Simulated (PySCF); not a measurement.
# C₂H₇FSi₂: core binding energies at several levels of theory, part 3 of 4

PySCF 2.14.0. Atoms count from 0.

## (8) Core holes by ΔSCF: SCAN, X2C

What the job is given:

```
{"job": {"kind": "xps", "basis": "pcX-1"}, "charge": 0, "multiplicity": 1}
F      2.532859    -0.771944     0.955931
Si     2.269643     0.315923    -0.227760
C      0.425888     0.451026    -0.441327
C     -0.430305    -0.270370     0.304654
Si    -2.296615    -0.187432     0.143451
H      2.937286    -0.176325    -1.466339
H      2.876619     1.612303     0.188413
H      0.026928     1.139807    -1.200672
H     -0.005485    -0.950755     1.057254
H     -2.648135     0.787421    -0.933121
H     -2.853126    -1.532505    -0.199600
H     -2.914941     0.248687     1.433460
```

With the program's defaults for keys left out, this is: delta-SCF UKS SCAN, pcX-1 on the ionised atom, pcseg-1 elsewhere, spin-free X2C.

What it wrote:

```text
ground state, core basis on atom 0 (F), 123 functions
  cycle   1  E = -760.27687396  |g| = 6.85e-01
  cycle   2  E = -760.11459650  |g| = 1.22e+00
  cycle   3  E = -760.35575278  |g| = 1.13e-01
  cycle   4  E = -760.35785287  |g| = 6.28e-02
  cycle   5  E = -760.35878923  |g| = 2.31e-02
  cycle   6  E = -760.35889307  |g| = 9.77e-03
  cycle   7  E = -760.35891964  |g| = 1.64e-03
  cycle   8  E = -760.35892345  |g| = 2.80e-04
  E(ground) = -760.42319532 Eh
hole in F 1s of atom 0
  cycle   1  E = -734.02862044  |g| = 2.57e+00
  cycle   2  E = -734.04285830  |g| = 2.04e+00
  cycle   3  E = -734.88345046  |g| = 2.61e-01
  cycle   4  E = -734.89368916  |g| = 1.29e-01
  cycle   5  E = -734.90193855  |g| = 5.76e-02
  cycle   6  E = -734.90363606  |g| = 1.65e-02
  cycle   7  E = -734.90379956  |g| = 4.24e-03
  cycle   8  E = -734.90381008  |g| = 1.22e-03
  cycle   9  E = -734.90381056  |g| = 3.04e-04
  E(ion) = -734.97420733 Eh   <S^2> = 0.7560   hole on atom = 1.000   binding energy = 692.502 eV
ground state, core basis on atom 1 (Si), 135 functions
  cycle   1  E = -760.46195157  |g| = 1.85e-01
  cycle   2  E = -760.46183118  |g| = 5.65e-02
  cycle   3  E = -760.46147291  |g| = 6.65e-02
  cycle   4  E = -760.46217318  |g| = 1.25e-02
  cycle   5  E = -760.46219528  |g| = 5.62e-03
  cycle   6  E = -760.46220447  |g| = 3.22e-04
  E(ground) = -760.48064025 Eh
hole in Si 1s of atom 1
  cycle   1  E = -691.49394350  |g| = 4.35e+00
  cycle   2  E = -689.67647792  |g| = 2.48e+00
  cycle   3  E = -671.43725738  |g| = 4.36e+00
  cycle   4  E = -692.05693857  |g| = 9.14e-01
  cycle   5  E = -692.27761128  |g| = 8.46e-01
  cycle   6  E = -692.53298039  |g| = 1.09e-01
  cycle   7  E = -692.53475634  |g| = 1.14e-01
  cycle   8  E = -692.54160692  |g| = 2.42e-02
  cycle   9  E = -692.54194739  |g| = 4.59e-03
  cycle  10  E = -692.54195809  |g| = 1.50e-03
  cycle  11  E = -692.54196044  |g| = 7.07e-04
  cycle  12  E = -692.54196178  |g| = 1.60e-04
  E(ion) = -692.57007810 Eh   <S^2> = 0.7521   hole on atom = 1.000   binding energy = 1847.941 eV
hole in Si 2p of atom 1
  cycle   1  E = -756.15146293  |g| = 1.22e+00
  cycle   2  E = -754.23633872  |g| = 1.58e+00
  cycle   3  E = -756.07593653  |g| = 6.94e-01
  cycle   4  E = -756.41532074  |g| = 2.76e-01
  cycle   5  E = -756.45122799  |g| = 1.49e-01
  cycle   6  E = -756.46413512  |g| = 5.08e-02
  cycle   7  E = -756.46501287  |g| = 2.18e-02
  cycle   8  E = -756.46516876  |g| = 3.58e-03
  cycle   9  E = -756.46517738  |g| = 9.14e-04
  cycle  10  E = -756.46517668  |g| = 5.10e-04
  cycle  11  E = -756.46517718  |g| = 1.57e-04
  E(ion) = -756.49623201 Eh   <S^2> = 0.7513   hole on atom = 1.002   binding energy = 108.421 eV
  2p3/2 = 108.134 eV   2p1/2 = 108.762 eV
ground state, core basis on atom 2 (C), 123 functions
  cycle   1  E = -760.36151630  |g| = 5.04e-02
  cycle   2  E = -760.36103982  |g| = 6.76e-02
  cycle   3  E = -760.36203735  |g| = 1.75e-02
  cycle   4  E = -760.36211278  |g| = 7.17e-03
  cycle   5  E = -760.36212730  |g| = 2.18e-03
  cycle   6  E = -760.36212755  |g| = 4.58e-04
  E(ground) = -760.42317676 Eh
hole in C 1s of atom 2
  cycle   1  E = -749.10392033  |g| = 1.51e+00
  cycle   2  E = -747.68730006  |g| = 2.08e+00
  cycle   3  E = -749.56869960  |g| = 4.49e-01
  cycle   4  E = -749.65606041  |g| = 2.59e-01
  cycle   5  E = -749.68279417  |g| = 1.39e-01
  cycle   6  E = -749.69148154  |g| = 1.25e-02
  cycle   7  E = -749.69161157  |g| = 7.15e-03
  cycle   8  E = -749.69165027  |g| = 5.16e-03
  cycle   9  E = -749.69167629  |g| = 2.00e-03
  cycle  10  E = -749.69169087  |g| = 6.64e-04
  cycle  11  E = -749.69169118  |g| = 2.12e-04
  E(ion) = -749.75197830 Eh   <S^2> = 0.7926   hole on atom = 1.000   binding energy = 290.378 eV
ground state, core basis on atom 3 (C), 123 functions
  cycle   1  E = -760.36147249  |g| = 5.96e-02
  cycle   2  E = -760.35756286  |g| = 1.33e-01
  cycle   3  E = -760.36233258  |g| = 6.67e-03
  cycle   4  E = -760.36234646  |g| = 4.22e-03
  cycle   5  E = -760.36234785  |g| = 1.40e-03
  cycle   6  E = -760.36234811  |g| = 1.93e-04
  E(ground) = -760.42325815 Eh
hole in C 1s of atom 3
  cycle   1  E = -749.10187288  |g| = 1.51e+00
  cycle   2  E = -747.57065832  |g| = 2.11e+00
  cycle   3  E = -749.56466662  |g| = 4.56e-01
  cycle   4  E = -749.65570382  |g| = 2.56e-01
  cycle   5  E = -749.67803401  |g| = 1.64e-01
  cycle   6  E = -749.69115476  |g| = 1.31e-02
  cycle   7  E = -749.69128125  |g| = 8.36e-03
  cycle   8  E = -749.69133205  |g| = 4.75e-03
  cycle   9  E = -749.69137007  |g| = 2.69e-03
  cycle  10  E = -749.69138865  |g| = 1.28e-03
  cycle  11  E = -749.69139527  |g| = 6.07e-04
  cycle  12  E = -749.69139821  |g| = 2.84e-04
  E(ion) = -749.75137360 Eh   <S^2> = 0.8045   hole on atom = 1.000   binding energy = 290.397 eV
ground state, core basis on atom 4 (Si), 135 functions
  cycle   1  E = -760.45915600  |g| = 1.85e-01
  cycle   2  E = -760.45767362  |g| = 8.75e-02
  cycle   3  E = -760.45523932  |g| = 1.25e-01
  cycle   4  E = -760.45967186  |g| = 1.38e-02
  cycle   5  E = -760.45971500  |g| = 5.42e-03
  cycle   6  E = -760.45972149  |g| = 6.97e-04
  cycle   7  E = -760.45972323  |g| = 3.10e-04
  E(ground) = -760.47841520 Eh
hole in Si 1s of atom 4
  cycle   1  E = -691.53225654  |g| = 4.35e+00
  cycle   2  E = -691.67336439  |g| = 2.07e+00
  cycle   3  E = -692.16850821  |g| = 8.11e-01
  cycle   4  E = -692.43562796  |g| = 5.02e-01
  cycle   5  E = -692.57512356  |g| = 1.56e-01
  cycle   6  E = -692.58808907  |g| = 4.15e-02
  cycle   7  E = -692.58881153  |g| = 2.01e-02
  cycle   8  E = -692.58904082  |g| = 3.60e-03
  cycle   9  E = -692.58904644  |g| = 2.39e-03
  cycle  10  E = -692.58904821  |g| = 5.86e-04
  cycle  11  E = -692.58904867  |g| = 2.38e-04
  E(ion) = -692.61632511 Eh   <S^2> = 0.7523   hole on atom = 1.000   binding energy = 1846.622 eV
hole in Si 2p of atom 4
  cycle   1  E = -756.18763453  |g| = 1.23e+00
  cycle   2  E = -756.06380629  |g| = 1.06e+00
  cycle   3  E = -756.41949889  |g| = 3.76e-01
  cycle   4  E = -756.48878556  |g| = 1.93e-01
  cycle   5  E = -756.50804760  |g| = 5.14e-02
  cycle   6  E = -756.50936967  |g| = 1.97e-02
  cycle   7  E = -756.50959434  |g| = 4.39e-03
  cycle   8  E = -756.50960583  |g| = 1.29e-03
  cycle   9  E = -756.50960735  |g| = 7.52e-04
  cycle  10  E = -756.50960743  |g| = 3.08e-04
  E(ion) = -756.54006845 Eh   <S^2> = 0.7521   hole on atom = 1.002   binding energy = 107.168 eV
  2p3/2 = 106.953 eV   2p1/2 = 107.573 eV
```

It took 37 s on 1 thread of Arm Neoverse V1, shared host; peak memory 0.4 GiB.

The holes in one table. −ε is the ground-state orbital energy:

```csv
hole,stands for,environment,ΔSCF (eV; 2p as the shell's mean),−ε (eV),⟨S²⟩
F1s on F0,F0,fluorine bonded to Si,692.50,665.9,0.756
Si1s on Si1,Si1,"silicon bonded to C, F, 2 H",1847.94,1794.5,0.752
Si2p on Si1,Si1,"silicon bonded to C, F, 2 H",108.34,97.3,0.751
C1s on C2,C2,alkene CH,290.38,274.0,0.793
C1s on C3,C3,alkene CH,290.40,274.0,0.805
Si1s on Si4,Si4,"silicon bonded to C, 3 H",1846.62,1793.4,0.752
Si2p on Si4,Si4,"silicon bonded to C, 3 H",107.16,96.3,0.752
```

With the spin-orbit splitting: Si1 2p3/2 108.13, 2p1/2 108.76 eV; Si4 2p3/2 106.95, 2p1/2 107.57 eV. The table gives each 2p level as the mean over the whole 2p shell (two parts 2p3/2, one part 2p1/2), which differs a little from the single hole in the log.

## (9) X-ray photoelectron lines: SCAN, X2C

Same as in step 8 but for these lines:

```diff
@@ -1,2 +1,2 @@
-{"job": {"kind": "xps", "basis": "pcX-1"}, "charge": 0, "multiplicity": 1}
+{"job": {"kind": "xps", "basis": "def2-TZVP"}, "charge": 0, "multiplicity": 1}
 F      2.532859    -0.771944     0.955931
```

Method: delta-SCF UKS SCAN, def2-TZVP on the ionised atom, pcseg-1 elsewhere, spin-free X2C.

What it wrote:

```text
ground state, core basis on atom 0 (F), 130 functions
  cycle   1  E = -760.33541002  |g| = 6.83e-01
  cycle   2  E = -760.14664968  |g| = 1.28e+00
  cycle   3  E = -760.41642314  |g| = 1.23e-01
  cycle   4  E = -760.41911116  |g| = 5.94e-02
  cycle   5  E = -760.41996203  |g| = 2.34e-02
  cycle   6  E = -760.42009331  |g| = 7.89e-03
  cycle   7  E = -760.42011098  |g| = 1.30e-03
  cycle   8  E = -760.42011280  |g| = 2.95e-04
  E(ground) = -760.48479843 Eh
hole in F 1s of atom 0
  cycle   1  E = -734.07838702  |g| = 2.46e+00
  cycle   2  E = -734.12998739  |g| = 1.80e+00
  cycle   3  E = -734.91443072  |g| = 2.98e-01
  cycle   4  E = -734.93342671  |g| = 1.29e-01
  cycle   5  E = -734.94134738  |g| = 6.38e-02
  cycle   6  E = -734.94344221  |g| = 1.73e-02
  cycle   7  E = -734.94362058  |g| = 3.91e-03
  cycle   8  E = -734.94362877  |g| = 1.27e-03
  cycle   9  E = -734.94363001  |g| = 2.78e-04
  E(ion) = -735.01518414 Eh   <S^2> = 0.7559   hole on atom = 1.000   binding energy = 693.064 eV
ground state, core basis on atom 1 (Si), 132 functions
  cycle   1  E = -760.41282137  |g| = 1.35e-01
  cycle   2  E = -760.40673547  |g| = 2.34e-01
  cycle   3  E = -760.41539822  |g| = 1.98e-02
  cycle   4  E = -760.41545401  |g| = 1.04e-02
  cycle   5  E = -760.41548433  |g| = 1.35e-03
  cycle   6  E = -760.41548311  |g| = 4.00e-04
  E(ground) = -760.43468382 Eh
hole in Si 1s of atom 1
  cycle   1  E = -691.42978715  |g| = 2.95e+00
  cycle   2  E = -689.43590303  |g| = 2.20e+00
  cycle   3  E = -684.05541106  |g| = 2.68e+00
  cycle   4  E = -692.18508441  |g| = 5.51e-01
  cycle   5  E = -692.26614904  |g| = 5.11e-01
  cycle   6  E = -692.35016659  |g| = 1.10e-01
  cycle   7  E = -692.35535954  |g| = 7.23e-02
  cycle   8  E = -692.35785531  |g| = 2.19e-02
  cycle   9  E = -692.35814375  |g| = 3.57e-03
  cycle  10  E = -692.35815198  |g| = 1.86e-03
  cycle  11  E = -692.35815365  |g| = 5.34e-04
  cycle  12  E = -692.35815461  |g| = 1.26e-04
  E(ion) = -692.38669134 Eh   <S^2> = 0.7519   hole on atom = 1.000   binding energy = 1851.680 eV
hole in Si 2p of atom 1
  cycle   1  E = -756.10633134  |g| = 1.18e+00
  cycle   2  E = -754.09531078  |g| = 1.59e+00
  cycle   3  E = -756.02575225  |g| = 6.87e-01
  cycle   4  E = -756.36082411  |g| = 2.98e-01
  cycle   5  E = -756.40490835  |g| = 1.37e-01
  cycle   6  E = -756.41596986  |g| = 4.11e-02
  cycle   7  E = -756.41655774  |g| = 2.15e-02
  cycle   8  E = -756.41671534  |g| = 3.77e-03
  cycle   9  E = -756.41672505  |g| = 1.43e-03
  cycle  10  E = -756.41672498  |g| = 7.02e-04
  cycle  11  E = -756.41672648  |g| = 1.14e-04
  E(ion) = -756.44940657 Eh   <S^2> = 0.7512   hole on atom = 1.003   binding energy = 108.445 eV
  2p3/2 = 108.165 eV   2p1/2 = 108.782 eV
ground state, core basis on atom 2 (C), 130 functions
  cycle   1  E = -760.38254386  |g| = 2.65e-02
  cycle   2  E = -760.38235523  |g| = 3.78e-02
  cycle   3  E = -760.38267550  |g| = 1.25e-02
  cycle   4  E = -760.38271961  |g| = 2.78e-03
  cycle   5  E = -760.38272121  |g| = 9.12e-04
  cycle   6  E = -760.38272124  |g| = 3.27e-04
  E(ground) = -760.44415151 Eh
hole in C 1s of atom 2
  cycle   1  E = -749.12297503  |g| = 1.47e+00
  cycle   2  E = -747.70281814  |g| = 1.95e+00
  cycle   3  E = -749.53613041  |g| = 5.08e-01
  cycle   4  E = -749.67081758  |g| = 2.31e-01
  cycle   5  E = -749.68671115  |g| = 1.53e-01
  cycle   6  E = -749.69693422  |g| = 1.11e-02
  cycle   7  E = -749.69704379  |g| = 5.58e-03
  cycle   8  E = -749.69708114  |g| = 5.48e-03
  cycle   9  E = -749.69710675  |g| = 2.18e-03
  cycle  10  E = -749.69712038  |g| = 8.55e-04
  cycle  11  E = -749.69712356  |g| = 3.01e-04
  E(ion) = -749.75757255 Eh   <S^2> = 0.7910   hole on atom = 1.000   binding energy = 290.797 eV
ground state, core basis on atom 3 (C), 130 functions
  cycle   1  E = -760.38199748  |g| = 2.79e-02
  cycle   2  E = -760.38117902  |g| = 6.15e-02
  cycle   3  E = -760.38220247  |g| = 4.51e-03
  cycle   4  E = -760.38220883  |g| = 2.65e-03
  cycle   5  E = -760.38221006  |g| = 1.05e-03
  cycle   6  E = -760.38220877  |g| = 1.64e-04
  E(ground) = -760.44347484 Eh
hole in C 1s of atom 3
  cycle   1  E = -749.12045110  |g| = 1.47e+00
  cycle   2  E = -747.57961755  |g| = 1.98e+00
  cycle   3  E = -749.52958646  |g| = 5.17e-01
  cycle   4  E = -749.67146108  |g| = 2.18e-01
  cycle   5  E = -749.68055449  |g| = 1.77e-01
  cycle   6  E = -749.69589058  |g| = 1.34e-02
  cycle   7  E = -749.69602581  |g| = 7.22e-03
  cycle   8  E = -749.69608193  |g| = 5.13e-03
  cycle   9  E = -749.69612024  |g| = 3.26e-03
  cycle  10  E = -749.69614596  |g| = 1.76e-03
  cycle  11  E = -749.69615664  |g| = 9.21e-04
  cycle  12  E = -749.69616037  |g| = 4.69e-04
  E(ion) = -749.75625270 Eh   <S^2> = 0.8045   hole on atom = 1.000   binding energy = 290.814 eV
ground state, core basis on atom 4 (Si), 132 functions
  cycle   1  E = -760.40550714  |g| = 4.33e-02
  cycle   2  E = -760.40492410  |g| = 5.55e-02
  cycle   3  E = -760.40555364  |g| = 2.50e-02
  cycle   4  E = -760.40572451  |g| = 1.73e-03
  cycle   5  E = -760.40572522  |g| = 9.35e-04
  cycle   6  E = -760.40572433  |g| = 3.04e-04
  E(ground) = -760.42522619 Eh
hole in Si 1s of atom 4
  cycle   1  E = -691.45901564  |g| = 2.95e+00
  cycle   2  E = -691.44301302  |g| = 1.71e+00
  cycle   3  E = -692.00112902  |g| = 7.49e-01
  cycle   4  E = -692.30250626  |g| = 3.99e-01
  cycle   5  E = -692.38350139  |g| = 1.45e-01
  cycle   6  E = -692.39508293  |g| = 3.61e-02
  cycle   7  E = -692.39580657  |g| = 1.11e-02
  cycle   8  E = -692.39587489  |g| = 2.77e-03
  cycle   9  E = -692.39587678  |g| = 1.96e-03
  cycle  10  E = -692.39587995  |g| = 6.45e-04
  cycle  11  E = -692.39588045  |g| = 2.52e-04
  E(ion) = -692.42359442 Eh   <S^2> = 0.7521   hole on atom = 1.000   binding energy = 1850.419 eV
hole in Si 2p of atom 4
  cycle   1  E = -756.13275292  |g| = 1.18e+00
  cycle   2  E = -755.95793754  |g| = 1.02e+00
  cycle   3  E = -756.33382724  |g| = 4.22e-01
  cycle   4  E = -756.42850453  |g| = 1.97e-01
  cycle   5  E = -756.44841230  |g| = 5.47e-02
  cycle   6  E = -756.44983199  |g| = 2.33e-02
  cycle   7  E = -756.45016117  |g| = 4.36e-03
  cycle   8  E = -756.45017056  |g| = 1.37e-03
  cycle   9  E = -756.45017187  |g| = 6.12e-04
  cycle  10  E = -756.45017163  |g| = 2.85e-04
  E(ion) = -756.48253096 Eh   <S^2> = 0.7522   hole on atom = 1.003   binding energy = 107.286 eV
  2p3/2 = 107.076 eV   2p1/2 = 107.686 eV
```

Run time: 40 s. Hardware: 1 thread of Arm Neoverse V1, shared host; peak memory 0.42 GiB.

Binding energies by hole, beside the orbital energy of the ground state; the difference holds orbital relaxation and, for a density functional, its self-interaction error:

```csv
hole,stands for,environment,ΔSCF (eV; 2p as the shell's mean),−ε (eV),⟨S²⟩
F1s on F0,F0,fluorine bonded to Si,693.06,666.4,0.756
Si1s on Si1,Si1,"silicon bonded to C, F, 2 H",1851.68,1795.4,0.752
Si2p on Si1,Si1,"silicon bonded to C, F, 2 H",108.37,97.3,0.751
C1s on C2,C2,alkene CH,290.80,274.0,0.791
C1s on C3,C3,alkene CH,290.81,274.1,0.805
Si1s on Si4,Si4,"silicon bonded to C, 3 H",1850.42,1794.4,0.752
Si2p on Si4,Si4,"silicon bonded to C, 3 H",107.28,96.3,0.752
```

With the spin-orbit splitting: Si1 2p3/2 108.17, 2p1/2 108.78 eV; Si4 2p3/2 107.08, 2p1/2 107.69 eV. The table gives each 2p level as the mean over the whole 2p shell (two parts 2p3/2, one part 2p1/2), which differs a little from the single hole in the log.

(Continued in part 4 of 4.)
